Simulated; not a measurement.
# FGeH₅Si: a barrier at many levels of theory

Aim: the barrier and energy of one elementary step (Si1–F3 formed, Si1–Ge2 broken, Ge2–F3 broken) from LDA up to coupled cluster, on fixed structures, to see where each rung fails.

Program: an electronic-structure code, Gaussian basis. Level of theory: single points in def2-TZVPP on PBE0-D4/def2-TZVP structures. These are calculated values, not measurements.

Levels: SPW92, PBE-D4, BLYP-D4, r2SCAN-D4, B97M-V, PBE0-D4, B3LYP-D4, r2SCAN0-D4, BHLYP-D4, CAM-B3LYP-D4, wB97X-V, wB97M-V, B2PLYP, PBE-QIDH, RPA on PBE, Hartree-Fock, MP2, CCSD, CCSD(T). The reference is CCSD(T) at the basis limit, from triple and quadruple zeta. Zero-point energies come from PBE0-D4 vibrations.

Cores are frozen in the correlated methods. Filled d shells of the heavier atoms are correlated. B3LYP uses VWN-RPA correlation. B2PLYP carries no dispersion term here.

13 further runs of the same task are left out: 13 set aside as unsound or not needed.

## (1) The three structures

Charge 0, multiplicity 1. The folders r, ts and p hold the start, the saddle and the end; their coordinates stand in the first inputs.

```
   pair  r (Å)  ts (Å)  p (Å)
 Si1–F3  3.336   1.844  1.632
Si1–Ge2  2.385   2.516  3.385
 Ge2–F3  1.751   2.004  2.369
```

## (2) wB97M-V/def2-TZVPP

Contents of r/in.yaml:

```yaml
crystal:
  periodic: [false, false, false]
  atoms:
    - {symbol: Si, position_ang: [-0.123624, 0.357255, 1.170462]}
    - {symbol: Ge, position_ang: [0.096640, -0.239408, -1.127886]}
    - {symbol: F, position_ang: [0.466063, -1.950795, -1.165390]}
    - {symbol: H, position_ang: [-1.195899, -0.082094, -1.948671]}
    - {symbol: H, position_ang: [1.269570, 0.447916, -1.849640]}
    - {symbol: H, position_ang: [-1.224479, -0.426320, 1.785108]}
    - {symbol: H, position_ang: [-0.439536, 1.807919, 1.255358]}
    - {symbol: H, position_ang: [1.151363, 0.085628, 1.880558]}
basis:
  gaussian: {orbitals: def2-TZVPP}
hamiltonian: {xc: {name: wB97M-V}}
```

Contents of ts/in.yaml:

```yaml
crystal:
  periodic: [false, false, false]
  atoms:
    - {symbol: Si, position_ang: [-0.000997, 0.139163, 1.133237]}
    - {symbol: Ge, position_ang: [-0.181844, 0.286003, -1.372115]}
    - {symbol: F, position_ang: [0.582329, -1.080194, -0.121176]}
    - {symbol: H, position_ang: [-1.135350, -0.598505, -2.228013]}
    - {symbol: H, position_ang: [1.028693, 0.468274, -2.334073]}
    - {symbol: H, position_ang: [-1.357180, -0.377746, 1.421902]}
    - {symbol: H, position_ang: [0.046187, 1.597200, 1.447384]}
    - {symbol: H, position_ang: [1.018262, -0.434095, 2.052753]}
basis:
  gaussian: {orbitals: def2-TZVPP}
hamiltonian: {xc: {name: wB97M-V}}
```

Contents of p/in.yaml:

```yaml
crystal:
  periodic: [false, false, false]
  atoms:
    - {symbol: Si, position_ang: [0.074543, 0.016571, 1.431298]}
    - {symbol: Ge, position_ang: [-0.559782, 0.473613, -1.862527]}
    - {symbol: F, position_ang: [0.521311, -0.563450, -0.027140]}
    - {symbol: H, position_ang: [-0.802840, -0.983404, -2.447229]}
    - {symbol: H, position_ang: [0.868183, 0.578121, -2.550878]}
    - {symbol: H, position_ang: [-1.377016, -0.215142, 1.575942]}
    - {symbol: H, position_ang: [0.418280, 1.452692, 1.462539]}
    - {symbol: H, position_ang: [0.857417, -0.758900, 2.417896]}
basis:
  gaussian: {orbitals: def2-TZVPP}
hamiltonian: {xc: {name: wB97M-V}}
```

The command line of these runs was not kept.

The runs that follow: CCSD(T)/def2-TZVPP; MP2/def2-QZVPP; Vibrations of the start structure; Vibrations of the end structure.

**Question.** What will these runs give? Wanted: barrier, CCSD(T)/CBS; reverse barrier, CCSD(T)/CBS; step energy, CCSD(T)/CBS; barrier with zero-point energy; step energy with zero-point energy; imaginary mode at the saddle; largest T1 diagnostic.

As calculated:

| quantity | value |
| --- | --- |
| barrier, CCSD(T)/CBS | 142.0 kJ/mol |
| reverse barrier, CCSD(T)/CBS | 60.7 kJ/mol |
| step energy, CCSD(T)/CBS | +81.3 kJ/mol |
| barrier with zero-point energy | 139.8 kJ/mol |
| step energy with zero-point energy | +77.1 kJ/mol |
| imaginary mode at the saddle | 288i cm⁻¹ |
| largest T1 diagnostic | 0.013 |

**Reading.** CAM-B3LYP-D4 is the best functional here (+0.1 kJ/mol from CCSD(T)/CBS); SPW92 is the worst (-23.0 kJ/mol). B2PLYP is as near within the digits shown. By rung, the mean size of the error is: LDA 23.0, GGA 18.4, meta-GGA 3.9, hybrid 5.3, range-separated hybrid 5.4, double hybrid 5.6 kJ/mol. PBE-D4 gives a barrier 16.9 kJ/mol too low, outside chemical accuracy (1 kcal/mol, 4.2 kJ/mol). The barrier rises with the share of exact exchange, from BLYP-D4 through B3LYP-D4 to BHLYP-D4 (-20.0, -7.0, +9.7 kJ/mol). Hartree-Fock, with no correlation, is off by +40.1 kJ/mol. Zero-point motion lowers the barrier by 2.2 kJ/mol.

Run times: 97 of the runs behind this (inputs of 3 to 8 atoms) took 0.2 to 59 s of wall time each (median 1.6 s), on 4 threads (processor not recorded). Of these: BLYP-D4/def2-TZVPP (5 runs, 3 to 8 atoms), 0.25 to 1.2 s each; BHLYP-D4/def2-TZVPP (5 runs, 3 to 8 atoms), 0.25 to 1.4 s each; CAM-B3LYP-D4/def2-TZVPP (5 runs, 3 to 8 atoms), 0.35 to 2 s each; wB97X-V/def2-TZVPP (5 runs, 3 to 8 atoms), 0.65 to 4.3 s each; MP2/def2-QZVPP (4 runs, 5 to 8 atoms), 1.5 to 11 s each; PBE0-D4/def2-TZVP vibrational analysis (5 runs, 3 to 8 atoms), 1.2 to 52 s each. The times give a sense of scale, and aren't a controlled comparison. The program was a development build.
